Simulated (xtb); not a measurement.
# A workflow on AlBN2H6 (SMILES [BH2][Al]([NH2])[NH2])

Aim: a structure relaxation (singlet AlBN2H6, GFN2-xTB), then a structure relaxation (singlet CH6OSi, GFN2-xTB), then a geometry optimisation (singlet CH12AlBN2OSi, GFN2-xTB) of AlBH6N2 and its partners. 

The calculation is run with xtb 6.7.1 later snapshot.

### 1 Starting point

AlBN2H6: 10 atoms, total charge 0, spin state singlet. SMILES: `[BH2][Al]([NH2])[NH2]`. Geometry: a GFN2-xTB relaxation, a rough one for these elements and not checked as a minimum. The run starts from this shape.

Bond lengths: B1–Al2 2.072 Å, Al2–N3 1.789 Å, Al2–N4 1.789 Å, B1–H5 1.177 Å, B1–H6 1.177 Å, N3–H7 1.013 Å, N3–H8 1.013 Å, N4–H9 1.012 Å, N4–H10 1.013 Å. Some angles: B1–Al2–N3 121.6°, B1–Al2–N4 121.9°, N3–Al2–N4 116.5°, Al2–B1–H5 123.0°, Al2–B1–H6 123.1°, Al2–N3–H7 125.3°, Al2–N3–H8 127.2°, Al2–N4–H9 127.5°, Al2–N4–H10 124.9°, H5–B1–H6 113.9°.

### 2 A structure relaxation at GFN2-xTB (ALPB ch2cl2) (run 1)

detailed.inp

```
$chrg 0
$spin 0
$end
```

struc.tmol

```
$coord
     -3.148888435986      0.743890688959     -2.008797767738  b
      0.087248655174     -0.017687836526      0.058600407125  al
      1.886003364160     -2.836252145928     -0.441364433668  n
      1.230249501654      2.102282519124      2.430773611367  n
     -4.566598769203     -0.838736043154     -2.668066520837  h
     -3.742375822686      2.797607246680     -2.624583922709  h
      3.353489083500     -3.417380723773      0.640881717906  h
      1.583647184220     -4.180641105510     -1.768821447172  h
      0.423714391664      3.733210650982      3.021218539007  h
      2.893529744766      1.913725646409      3.360140919458  h
$end
```

The run is started by

```console
$ xtb struc.tmol --gfn 2 -I detailed.inp -o tight --alpb ch2cl2 > run.log 2> xtb.err
```

The log of the run:

```text
* xtb version 6.7.1
[...]
      * Solvation model:               ALPB
        Solvent                        ch2cl2
[...]
        Solvent mass                       8.4930E+01 g/mol
[...]
          :  # basis functions                  28          :
[...]
          :  # electrons                        22          :
[...]
          :  Hamiltonian                  GFN2-xTB          :
[...]
          :  net charge                          0          :
          :  unpaired electrons                  0          :
[...]
         ::                     SUMMARY                     ::
         :::::::::::::::::::::::::::::::::::::::::::::::::::::
         :: total energy             -11.204353699750 Eh    ::
         :: w/o Gsasa/hb/shift       -11.196274226315 Eh    ::
         :: gradient norm              0.000126289722 Eh/a0 ::
         :: HOMO-LUMO gap              2.007809122097 eV    ::
         ::.................................................::
         :: SCC energy               -11.335060435297 Eh    ::
         :: -> isotropic ES            0.068337562068 Eh    ::
         :: -> anisotropic ES          0.007827311407 Eh    ::
         :: -> anisotropic XC          0.000510343244 Eh    ::
         :: -> dispersion             -0.003863098023 Eh    ::
         :: -> Gsolv                  -0.009693125443 Eh    ::
         ::    -> Gelec               -0.001613652008 Eh    ::
         ::    -> Gsasa               -0.012228170796 Eh    ::
         ::    -> Ghb                  0.000000000000 Eh    ::
         ::    -> Gshift               0.004148697361 Eh    ::
[...]
          | TOTAL ENERGY              -11.204353699750 Eh   |
          | GRADIENT NORM               0.000126289722 Eh/α |
          | HOMO-LUMO GAP               2.007809122097 eV   |
           -------------------------------------------------
[...]
```

Standard error:

```text
normal termination of xtb
```

It took 0.078 s on 1 thread of Arm Neoverse V2, shared host.

Steps, from the record of the run:

| step | energy from the first frame kept (eV) |
| --- | --- |
| 0 | 0.0000 |
| 1 | -0.0003 |
| 2 | 0.0003 |
| 3 | -0.0005 |
| 4 | -0.0006 |
| 5 | -0.0006 |
| 6 | -0.0007 |
| 7 | -0.0007 |
| 8 | -0.0008 |
| 9 | -0.0008 |
| 10 | -0.0009 |
| 11 | -0.0009 |
| 12 | -0.0009 |
| 13 | -0.0010 |
| 14 | -0.0010 |
| 15 | -0.0010 |
| 16 | -0.0011 |
| 17 | -0.0011 |
| 18 | -0.0011 |
| 19 | -0.0012 |
| 20 | -0.0012 |
| 21 | -0.0012 |

After the run. Bond lengths: B1–Al2 2.075 Å, Al2–N3 1.791 Å, Al2–N4 1.791 Å, B1–H5 1.177 Å, B1–H6 1.177 Å, N3–H7 1.014 Å, N3–H8 1.013 Å, N4–H9 1.013 Å, N4–H10 1.014 Å. Some angles: B1–Al2–N3 122.1°, B1–Al2–N4 122.0°, N3–Al2–N4 116.0°, Al2–B1–H5 123.0°, Al2–B1–H6 122.8°, Al2–N3–H7 125.3°, Al2–N3–H8 127.3°, Al2–N4–H9 127.4°, Al2–N4–H10 125.2°, H5–B1–H6 114.1°.

### 3 CH6OSi: a geometry optimisation at GFN2-xTB (ALPB ch2cl2) (run 2)

coord

```
$coord
     -2.270940575747     -0.342399476521     -1.969264697211  o
     -0.129899773807      0.963268994767     -1.021340278576  c
      0.954689638161     -0.946204767861      1.836662615046  si
     -2.925844061497      0.526137547618     -3.428378929819  h
     -0.637536902665      2.905283841261     -0.504708053365  h
      1.344218884230      1.085156329805     -2.473972750576  h
     -1.096872631778     -0.983300091688      3.683775415562  h
      3.198304774145      0.292983138362      2.888408586968  h
      1.563880648957     -3.500944413004      0.988799194710  h
$end
```

The run is started by

```console
$ xtb coord --alpb ch2cl2 -o tight --gfn 2 --chrg 0 | tee out.txt
```

The log of the run:

```text
* xtb version 6.7.1
[...]
      * Solvation model:               ALPB
        Solvent                        ch2cl2
[...]
        Solvent mass                       8.4930E+01 g/mol
[...]
          :  # basis functions                  24          :
[...]
          :  # electrons                        20          :
[...]
          :  Hamiltonian                  GFN2-xTB          :
[...]
          :  net charge                          0          :
          :  unpaired electrons                  0          :
[...]
         ::                     SUMMARY                     ::
         :::::::::::::::::::::::::::::::::::::::::::::::::::::
         :: total energy             -10.976721653706 Eh    ::
         :: w/o Gsasa/hb/shift       -10.974293709597 Eh    ::
         :: gradient norm              0.000098798927 Eh/a0 ::
         :: HOMO-LUMO gap              6.018492307727 eV    ::
         ::.................................................::
         :: SCC energy               -11.069909454513 Eh    ::
         :: -> isotropic ES            0.039784379420 Eh    ::
         :: -> anisotropic ES          0.002018731808 Eh    ::
         :: -> anisotropic XC          0.000573481217 Eh    ::
         :: -> dispersion             -0.003840048726 Eh    ::
         :: -> Gsolv                  -0.004596484766 Eh    ::
         ::    -> Gelec               -0.002168540657 Eh    ::
         ::    -> Gsasa               -0.006576641470 Eh    ::
         ::    -> Ghb                  0.000000000000 Eh    ::
         ::    -> Gshift               0.004148697361 Eh    ::
[...]
          | TOTAL ENERGY              -10.976721653706 Eh   |
          | GRADIENT NORM               0.000098798927 Eh/α |
          | HOMO-LUMO GAP               6.018492307727 eV   |
           -------------------------------------------------
[...]
```

Standard error:

```text
normal termination of xtb
```

Run time: 0.029 s. Hardware: 1 thread of Arm Neoverse V2, shared host.

The path in brief:

| step | energy from the first frame kept (eV) |
| --- | --- |
| 0 | 0.0000 |
| 1 | -0.0011 |
| 2 | -0.0013 |
| 3 | -0.0013 |
| 4 | -0.0013 |

After the run. Bond lengths: O1–C2 1.424 Å, C2–Si3 1.911 Å, O1–H4 0.965 Å, C2–H5 1.097 Å, C2–H6 1.097 Å, Si3–H7 1.462 Å, Si3–H8 1.466 Å, Si3–H9 1.462 Å. Some angles: O1–C2–Si3 106.1°, O1–C2–H5 110.1°, O1–C2–H6 110.1°, Si3–C2–H5 111.7°, Si3–C2–H6 111.7°, C2–O1–H4 109.5°, C2–Si3–H7 108.0°, C2–Si3–H8 107.4°, C2–Si3–H9 108.0°, H5–C2–H6 107.2°.

### 4 CH12AlBN2OSi: a geometry optimisation at GFN2-xTB (ALPB ch2cl2) (run 3)

.CHRG

```
0
```

.UHF

```
0
```

coord

```
$coord
     -3.148888435986      0.743890688959     -2.008797767738  b
      0.087248655174     -0.017687836526      0.058600407125  al
      1.886003364160     -2.836252145928     -0.441364433668  n
      1.230249501654      2.102282519124      2.430773611367  n
     -4.566598769203     -0.838736043154     -2.668066520837  h
     -3.742375822686      2.797607246680     -2.624583922709  h
      3.353489083500     -3.417380723773      0.640881717906  h
      1.583647184220     -4.180641105510     -1.768821447172  h
      0.423714391664      3.733210650982      3.021218539007  h
      2.893529744766      1.913725646409      3.360140919458  h
     -0.855063276871      1.401439791284      8.713678338739  o
     -3.187684513325      0.464986010225      7.781306366110  c
     -5.259410161013      0.013190288350     10.695830968121  si
      0.296101186468      1.674259551896      7.330682274432  h
     -2.895702929809     -1.313945471714      6.758473203895  h
     -4.022093083653      1.808316723177      6.440677961517  h
     -4.033129084221     -1.821072374518     12.355312861722  h
     -7.725994082442     -0.924265047554      9.851614719205  h
     -5.527033174783      2.455340050988     11.953198039663  h
$end
```

The run is started by

```console
$ xtb coord --gfn2 -o tight --alpb ch2cl2 > coord.out
```

The log of the run:

```text
* xtb version 6.7.1
[...]
      * Solvation model:               ALPB
        Solvent                        ch2cl2
[...]
        Solvent mass                       8.4930E+01 g/mol
[...]
          :  # basis functions                  52          :
[...]
          :  # electrons                        42          :
[...]
          :  Hamiltonian                  GFN2-xTB          :
[...]
          :  net charge                          0          :
          :  unpaired electrons                  0          :
[...]
         ::                     SUMMARY                     ::
         :::::::::::::::::::::::::::::::::::::::::::::::::::::
         :: total energy             -22.214349042669 Eh    ::
         :: w/o Gsasa/hb/shift       -22.202403164640 Eh    ::
         :: gradient norm              0.000623789942 Eh/a0 ::
         :: HOMO-LUMO gap              2.125928543087 eV    ::
         ::.................................................::
         :: SCC energy               -22.432761386890 Eh    ::
         :: -> isotropic ES            0.111685100846 Eh    ::
         :: -> anisotropic ES          0.012143182510 Eh    ::
         :: -> anisotropic XC          0.002253377978 Eh    ::
         :: -> dispersion             -0.011912906196 Eh    ::
         :: -> Gsolv                  -0.019404028736 Eh    ::
         ::    -> Gelec               -0.007458150707 Eh    ::
         ::    -> Gsasa               -0.016094575390 Eh    ::
         ::    -> Ghb                  0.000000000000 Eh    ::
         ::    -> Gshift               0.004148697361 Eh    ::
[...]
          | TOTAL ENERGY              -22.214349042669 Eh   |
          | GRADIENT NORM               0.000623789942 Eh/α |
          | HOMO-LUMO GAP               2.125928543087 eV   |
           -------------------------------------------------
[...]
```

Standard error:

```text
normal termination of xtb
```

Wall time 1.2 s (1 thread of Arm Neoverse V2, shared host).

Step by step:

| step | energy from the first frame kept (eV) |
| --- | --- |
| 0 | 0.0000 |
| 6 | -0.0687 |
| 12 | -0.0940 |
| 18 | -0.1091 |
| 24 | -0.1356 |
| 30 | -0.1603 |
| 36 | -0.1696 |
| 42 | -0.1725 |
| 48 | -0.1767 |
| 54 | -0.1834 |
| 60 | -0.2604 |
| 66 | -0.2861 |
| 72 | -0.3783 |
| 78 | -0.4427 |
| 84 | -0.4730 |
| 90 | -0.5143 |
| 96 | -0.6087 |
| 102 | -0.6618 |
| 108 | -0.6810 |
| 114 | -0.6892 |
| 120 | -0.6930 |
| 126 | -0.6950 |
| 131 | -0.6954 |

After the run. Some bond lengths: B1–Al2 2.090 Å, Al2–N3 1.826 Å, Al2–N4 1.823 Å, Al2–O11 1.919 Å, O11–C12 1.434 Å, C12–Si13 1.919 Å, B1–H5 1.184 Å, B1–H6 1.185 Å, N3–H7 1.012 Å, N3–H8 1.013 Å, N4–H9 1.013 Å, N4–H10 1.012 Å, O11–H14 0.968 Å, C12–H15 1.090 Å, C12–H16 1.095 Å, Si13–H17 1.460 Å. Some angles: B1–Al2–N3 118.8°, B1–Al2–N4 121.3°, B1–Al2–O11 106.8°, N3–Al2–N4 110.4°, N3–Al2–O11 97.0°, N4–Al2–O11 96.6°, Al2–O11–C12 148.7°, O11–C12–Si13 111.1°, Al2–B1–H5 127.0°, Al2–B1–H6 122.3°.

### 5 What came out

| quantity | value |
| --- | --- |
| run 1, GFN2-xTB: total energy at the end | -11.20435 Eh |
| run 1, GFN2-xTB: dipole moment | 0.11 D |
| run 1, GFN2-xTB: HOMO energy | -9.75 eV |
| run 1, GFN2-xTB: LUMO energy | -7.74 eV |
| run 1, GFN2-xTB: HOMO–LUMO gap | 2.01 eV |
| run 1, GFN2-xTB: dispersion energy | -10.14 kJ/mol |
| run 1, GFN2-xTB: solvent term in the energy | -25.4 kJ/mol |
| run 1, GFN2-xTB: mean polarisability (D4 model) | 58.8 bohr³ |
| CH6OSi: total energy at the end | -10.97672 Eh |
| CH6OSi: dipole moment | 1.52 D |
| CH6OSi: HOMO energy | -10.97 eV |
| CH6OSi: LUMO energy | -4.95 eV |
| CH6OSi: HOMO–LUMO gap | 6.02 eV |
| CH6OSi: dispersion energy | -10.08 kJ/mol |
| CH6OSi: solvent term in the energy | -12.1 kJ/mol |
| CH6OSi: mean polarisability (D4 model) | 49.4 bohr³ |
| CH12AlBN2OSi: total energy at the end | -22.21435 Eh |
| CH12AlBN2OSi: dipole moment | 5.07 D |
| CH12AlBN2OSi: HOMO energy | -8.78 eV |
| CH12AlBN2OSi: LUMO energy | -6.66 eV |
| CH12AlBN2OSi: HOMO–LUMO gap | 2.13 eV |
| CH12AlBN2OSi: dispersion energy | -31.28 kJ/mol |
| CH12AlBN2OSi: solvent term in the energy | -50.9 kJ/mol |
| CH12AlBN2OSi: mean polarisability (D4 model) | 108.3 bohr³ |

In words: The optimisation (run 1, GFN2-xTB) took 22 steps and changed the energy by -0.001 eV. The optimisation (CH6OSi) took 5 steps and changed the energy by -0.001 eV. Mulliken charges (CH6OSi) run from -0.48 on O1 to +0.45 on Si3. The optimisation (CH12AlBN2OSi) took 132 steps and changed the energy by -0.695 eV. Bonds broke or formed on the way.
